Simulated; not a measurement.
# Na2ClF (ordered alloy on rocksalt lattice): Wannier inputs, tried as typed

Aim: run 2 Wannier inputs for Na2ClF (ordered alloy on rocksalt lattice) as typed, and read from each log whether it ends well.

Method: plane waves, PAW; the settings change from run to run, as each input shows.

1 further run of the same task is left out (it didn't finish).

## Step 1: The starting structure

Symmetry: R-3m, No. 166, trigonal system. Conventional cell: a = 3.621 Å, b = 3.621 Å, c = 17.762 Å, α = 90.00°, β = 90.00°, γ = 120.00°. F (site symmetry -3m) is surrounded by 6 Na at 2.43 Å. Cl (site symmetry -3m) is surrounded by 6 Na at 2.71 Å. Around Na (site symmetry 3m) lie 3 F at 2.43 Å and 3 Cl at 2.71 Å.

Coordinates:

```
F Cl Na
1.0
     1.81069    1.04540    5.92066
    -1.81069    1.04540    5.92066
     0.00000   -2.09080    5.92066
F Cl Na
1 1 2
Cartesian
  1.8107 1.0454 5.9207
  0.0000 0.0000 8.8810
  0.0000 0.0000 4.6792
  0.0000 0.0000 13.0828
```

Cell and atoms come from an earlier r2SCAN relaxation.

## Step 2: Try 1

Contents of input.yaml:

```yaml
crystal:
  lattice:
    - [1.8106869163, 1.0454005785, 5.9206591831]
    - [-1.8106869163, 1.0454005785, 5.9206591831]
    - [0.0, -2.0908011571, 5.9206591831]
  atoms:
    - { symbol: F, position: [1.0, 0.0, 0.0] }
    - { symbol: Cl, position: [0.5, 0.5, 0.5] }
    - { symbol: Na, position: [0.2634375876, 0.2634375876, 0.2634375876] }
    - { symbol: Na, position: [0.7365624124, 0.7365624124, 0.7365624124] }
kpoints:
  mp_grid: { grid: [6, 6, 6] }
  band_path:
    path:
      - [[0.0, 0.0, 0.0], [0.5, 0.5, 0.5], [0.8125490961863, 0.1874509038137, 0.5]]
      - [[0.5, -0.1874509038137, 0.1874509038137], [0.5, -7.151315674045e-17, -8.85624401061e-17], [0.0, 0.0, 0.0], [0.3437254519068, -0.3437254519068, 7.653053644738e-18]]
      - [[0.6562745480932, -1.867841973697e-17, 0.3437254519068], [0.5, 1.199314290703e-16, 0.5], [0.0, 0.0, 0.0]]
    npoints: 10
hamiltonian:
  xc: pbe
scf:
  occupations: { method: fixed }
  n_extra_bands: 6
output:
  forces: false
  stress: false
  eigenvalues: true
  wannier:
    kmesh: [6, 6, 6]
    projections: [{ species: F, l: p, shell: 2 }, { species: Cl, l: p, shell: 3 }]
    minimise: true
    write_hr: true
    conv_tol: 1.0e-08
    max_iter: 1000
    disentanglement: { window: [12.64, -5.7] }
```

The run is started by

```bash
$ dft run input.yaml --threads 4 --pin off --max-ram 3686MiB --backend cpu --events-out ev --progress --plain --runs-dir out
```

The log of the run:

```text
Error: invalid value for `output.wannier.disentanglement.window`: [12.64, -5.7] eV must be finite with min < max
```

It took 0.07 s on 4 threads of Arm Neoverse N1, shared host; peak memory 0.076 GiB.

What is wrong: The program refused the input. The outer window runs backwards. Fix: put the lower energy first.

## Step 3: Try 2

input.yaml: that of step 2 with these lines changed.

```diff
@@ -34,2 +34,6 @@
     max_iter: 1000
-    disentanglement: { window: [12.64, -5.7] }
+    stability_check: false
+  write_density: true
+  write_potential: true
+  elf: true
+  volumetric_format: npy
```

The run is started by

```bash
$ dft run input.yaml --threads 4 --pin off --max-ram 3686MiB --backend cpu --events-out ev --progress --plain --runs-dir out
```

The log of the run:

```text
Warning: RAYON_NUM_THREADS=4 ignored (pool sized by the plan → 4); use --threads N
basis.fft_grid_basis auto: the FFT boxes are laid along the combinations [[1, -1, 0], [0, 1, 0], [0, -1, 1]] of the cell's own vectors, 3.621, 6.279 and 3.621 Å long. The dense box has 25×45×25 points. Along the cell's own vectors, as sized, it would have 45×45×45, 3.24 times as many. Of the 12 symmetry operations that the crystal satisfies within crystal.symmetry.tolerance (time reversal apart; of a slab, those that keep its plane) the dense box along the cell's own vectors carries 12, and the one as laid loses 8 of those. basis.fft_grid_basis: typed keeps the cell's own vectors: state it where this run's energies or levels are differenced outside the engine with another run's, or held beside a run that keeps those vectors. Those combinations have planes normal to reciprocal vector 3, as the cell's own vectors have. Each planar average written beside output.write_density, output.write_potential has a row for each plane of the box: 25. The volumetric files lie along those combinations, not along the cell's own vectors: a cube or XSF file states them, and fields.json those of NumPy files.
scf.n_extra_bands = 6 over 16 filled bands (N_el = 32.0): the run solves 22 bands
Engine: dft, aarch64-unknown-linux-gnu
Pseudopotentials: kind: paw
Pseudopotential: F, paw, valence charge 7, recommended cutoff 420 eV (normal), F.paw
Pseudopotential: Cl, paw, valence charge 7, recommended cutoff 420 eV (normal), Cl.paw
Pseudopotential: Na, paw, valence charge 9, recommended cutoff 420 eV (normal), Na.paw
Functional definition: PBE
  parameter kappa = 0.804
  parameter beta = 0.06672455060314922
  exchange = pbe_x(kappa = kappa, mu = beta*pi^2/3)
  correlation = pbe_c(beta = beta)
Crystal: 4 atoms, lattice volume = 67.243 Å³
Basis set: ecut = 420 eV, 1297 PW (Γ), FFT grids on a1−a2, a2, −a2+a3
Bands: 22, of which v1, the nominal top of the filled ones, is band 16 counted from 1 (15 counted from 0)
Symmetry: 12 space group operations
Space group: R-3m (ITA 166), of the structure as read, at distance tolerance 4.1e-5 Å
k-points: 32 of 216
Non-local potential: F, projectors of the file, l = 0: 2, l = 1: 2, l = 2: 1
Non-local potential: Cl, projectors of the file, l = 0: 2, l = 1: 2, l = 2: 2
Non-local potential: Na, projectors of the file, l = 0: 3, l = 1: 2, l = 2: 1
PAW form: soft (Blöchl's): semilocal exchange-correlation on the pseudo side does not see the compensation charge
PAW one-centre angular grid: F, 110 points (default); XC on 64 Gauss nodes
PAW one-centre angular grid: Cl, 110 points (default); XC on 64 Gauss nodes
PAW one-centre angular grid: Na, 110 points (default); XC on 64 Gauss nodes
Initial density: superposition of atomic densities (neutral atoms: chi_scale 0, normalization atom), corrected by the library's trained network
Initial wavefunctions: pseudopotential atomic-orbital guess
Functional: x = pbe(κ = 0.804, μ = 0.2195149727645171), c = pbe(β = 0.06672455060314922)
SCF iter   1: F=—  HF=-4866.694942 eV  |F-HF|=—  |Δ(HF+E_count)|=         —  Δρ=8.39e-4  dr2=3.17e-4  ethr=1.77e-3  ⟨swp⟩=4.9  Hψ=2833  notcnv=0  defer=126
preconditioner: auto → none  [insulator: Δε(μ)=4.322 eV  Ē_g=22.027 eV  n_scr=16 (ndim 8)  ℏωp=24.0 eV  f_vac=0.060  ε∞_Penn≈2.2]
SCF iter   2: F=—  HF=-4866.694143 eV  |F-HF|=—  |Δ(HF+E_count)|=   7.99e-4  Δρ=4.21e-4  dr2=5.27e-5  ethr=9.89e-7  ⟨swp⟩=2.0  Hψ=1536  notcnv=0  defer=128
SCF iter   3: F=—  HF=-4866.694155 eV  |F-HF|=—  |Δ(HF+E_count)|=   1.23e-5  Δρ=1.91e-4  dr2=1.15e-5  ethr=1.65e-7  ⟨swp⟩=3.0  Hψ=1286  notcnv=0  defer=122
SCF iter   4: F=—  HF=-4866.694174 eV  |F-HF|=—  |Δ(HF+E_count)|=   1.93e-5  Δρ=1.10e-4  dr2=4.27e-6  ethr=3.59e-8  ⟨swp⟩=2.0  Hψ=1148  notcnv=0  defer=128
SCF iter   5: F=—  HF=-4866.694175 eV  |F-HF|=—  |Δ(HF+E_count)|=   8.14e-7  Δρ=2.90e-5  dr2=2.50e-7  ethr=1.33e-8  ⟨swp⟩=2.9  Hψ=1200  notcnv=0  defer=128
SCF iter   6: F=-4866.694175 eV  HF=-4866.694175 eV  |F-HF|=2.26e-8  |Δ(HF+E_count)|=   2.20e-7  Δρ=7.49e-6  dr2=2.59e-8  ethr=3.13e-10  ⟨swp⟩=7.9  Hψ=3066  notcnv=0
SCF 1 converged in 6 iterations: F = -4866.694175 eV  dr2 = 2.59e-8
NSCF: frozen V_eff on 73 k-points
NSCF: frozen V_eff on 35 k-points
the Wannier pass solved 35 of the 216 points of its mesh, and has the states at the others by symmetry: states obtained by the crystal's operations at points that were solved too leave a residual of 3.44e-13 eV (read by the count's bands and the next), within 8.33e-6 eV
SCF converged after 6 iterations
Free energy (F): -4866.694175 eV
Harris-Foulkes:  -4866.694175 eV  (|F-HF|=2.26e-8)
Internal energy: -4866.694175 eV  (E = F + TS)
E sigma→0 (E₀):  -4866.694175 eV
Fermi energy:    2.304882 eV
--- Per-component energies (eV) ---
  E_band       = -464.128574
  E_kinetic    = 612.610925
  E_local      = -3312.467808  (includes V_loc(G=0)·N_el)
  E_nonlocal   = 332.242254
  E_hartree    = 1186.851547
  E_xc         = -267.567328
  E_vxc        = -327.940817  (∫ρ·V_xc dr)
  E_paw        = -1386.031885  (= ΣΔE_a)
  E_vpaw       = -142.284605  (= ΣTr[D̂ρ^β])
  E_aug_tail   = 0.002122  (compensation charges beyond the density's cutoff)
  E_ewald      = -2032.334002
  E_smearing   = -0.000000  (= −TS)
  E_closure    = -0.000000  (closes the sum)
  Σ components = -4866.694175   (vs F -4866.694175, Δ=0.00e0)
--- Band table (eV; the first three rows and the last of 32) ---
  k-point 0: bands = ["-46.9074", "-46.9003", "-19.0543", "-18.8101", "-18.8101", "-18.8044", "-18.7978", "-18.7978", "-18.1332", "-10.7426", "-0.5612", "0.2728", "0.2728", "1.2379", "2.3049", "2.3049", "6.6432", "10.2702", "12.9484", "14.2798", "14.2798", "15.3804"]
  k-point 1: bands = ["-46.9064", "-46.9002", "-19.0502", "-18.8301", "-18.8191", "-18.8143", "-18.8020", "-18.7989", "-18.1019", "-10.6478", "-0.3962", "0.0747", "0.2425", "1.1956", "1.6062", "2.1708", "7.3586", "11.0737", "12.5435", "13.4326", "14.2664", "15.0336"]
  k-point 2: bands = ["-46.9042", "-46.9002", "-19.0596", "-18.8553", "-18.8346", "-18.8220", "-18.8088", "-18.8019", "-18.0525", "-10.4453", "-0.2854", "-0.0269", "0.1829", "0.5063", "1.1042", "1.9225", "8.9143", "11.1570", "11.8714", "12.8332", "13.7659", "14.9449"]
  k-point 31: bands = ["-46.9070", "-46.9007", "-19.0403", "-18.8263", "-18.8095", "-18.8095", "-18.7984", "-18.7984", "-18.1246", "-10.7465", "0.0208", "0.2784", "0.2784", "0.3822", "2.2940", "2.2940", "8.1264", "9.3181", "11.7112", "14.3309", "14.3309", "15.1433"]
Wannier search: line search 1 of at most 1000: gauge-dependent spread (as the search counts it) 0.0171483 Å², largest recent change 3.1e-3 Å² against conv_tol 1.0e-8 Å², 0 stops escaped
Wannier search: line search 100 of at most 1000: gauge-dependent spread (as the search counts it) 0.0169915 Å², largest recent change 2.8e-7 Å² against conv_tol 1.0e-8 Å², 0 stops escaped
Wannier search: line search 200 of at most 1000: gauge-dependent spread (as the search counts it) 0.0169772 Å², largest recent change 1.2e-7 Å² against conv_tol 1.0e-8 Å², 0 stops escaped
Wannier search: line search 300 of at most 1000: gauge-dependent spread (as the search counts it) 0.0169644 Å², largest recent change 2.0e-7 Å² against conv_tol 1.0e-8 Å², 0 stops escaped
Wannier search: line search 400 of at most 1000: gauge-dependent spread (as the search counts it) 0.0169535 Å², largest recent change 1.7e-7 Å² against conv_tol 1.0e-8 Å², 0 stops escaped
Wannier search: line search 500 of at most 1000: gauge-dependent spread (as the search counts it) 0.0169443 Å², largest recent change 7.3e-8 Å² against conv_tol 1.0e-8 Å², 0 stops escaped
Wannier search: line search 600 of at most 1000: gauge-dependent spread (as the search counts it) 0.0169361 Å², largest recent change 1.3e-7 Å² against conv_tol 1.0e-8 Å², 0 stops escaped
Wannier search: line search 700 of at most 1000: gauge-dependent spread (as the search counts it) 0.0169291 Å², largest recent change 1.1e-7 Å² against conv_tol 1.0e-8 Å², 0 stops escaped
Wannier search: line search 800 of at most 1000: gauge-dependent spread (as the search counts it) 0.0169231 Å², largest recent change 4.7e-8 Å² against conv_tol 1.0e-8 Å², 0 stops escaped
Wannier search: line search 900 of at most 1000: gauge-dependent spread (as the search counts it) 0.0169177 Å², largest recent change 8.4e-8 Å² against conv_tol 1.0e-8 Å², 0 stops escaped
Wannier search: line search 1000 of at most 1000: gauge-dependent spread (as the search counts it) 0.0169132 Å², largest recent change 7.3e-8 Å² against conv_tol 1.0e-8 Å², 0 stops escaped
Error: MLWF gauge products (tight-binding model / AHC scan) refused: spread minimisation did not converge (1000 line searches; its last line searches changed the spread by 7.3e-8 Å² at most; in the .spreads.toml file omega_d_ang2 is 7.194e-10 of an omega_total_ang2 of 5.859e0) — output.wannier.max_iter raises the budget of line searches: a rerun under a larger one that converges, or whose omega_d_ang2 + omega_od_ang2 ends lower by much more than its last changes, shows that the search was still descending; failing that, if its last changes of the spread are small and the .spreads.toml file's omega_d_ang2 is a small part of its omega_total_ang2, the search rests on a plateau: set output.wannier.conv_tol a little above those changes (a looser conv_tol leaves a stop farther from its stationary point); if not, a looser conv_tol would pass a gauge far from the minimum: give the search better projections (output.wannier.projections)
```

It took 7.2 s on 4 threads of Arm Neoverse N1, shared host; peak memory 0.36 GiB.

The run did not converge. The last message names the cause.

## Step 4: Summary

| try | settings | ended | fault | time |
| --- | --- | --- | --- | --- |
| 1 | PBE, 6 functions, 6×6×6, window 12.64 to -5.7 eV | refused | the outer window runs backwards | 0.07 s |
| 2 | PBE, 6 functions, 6×6×6 | not converged | see the message | 7.2 s |

In words: 1 refused, 1 not converged. No run passed without a fault or warning, so no result is quoted.
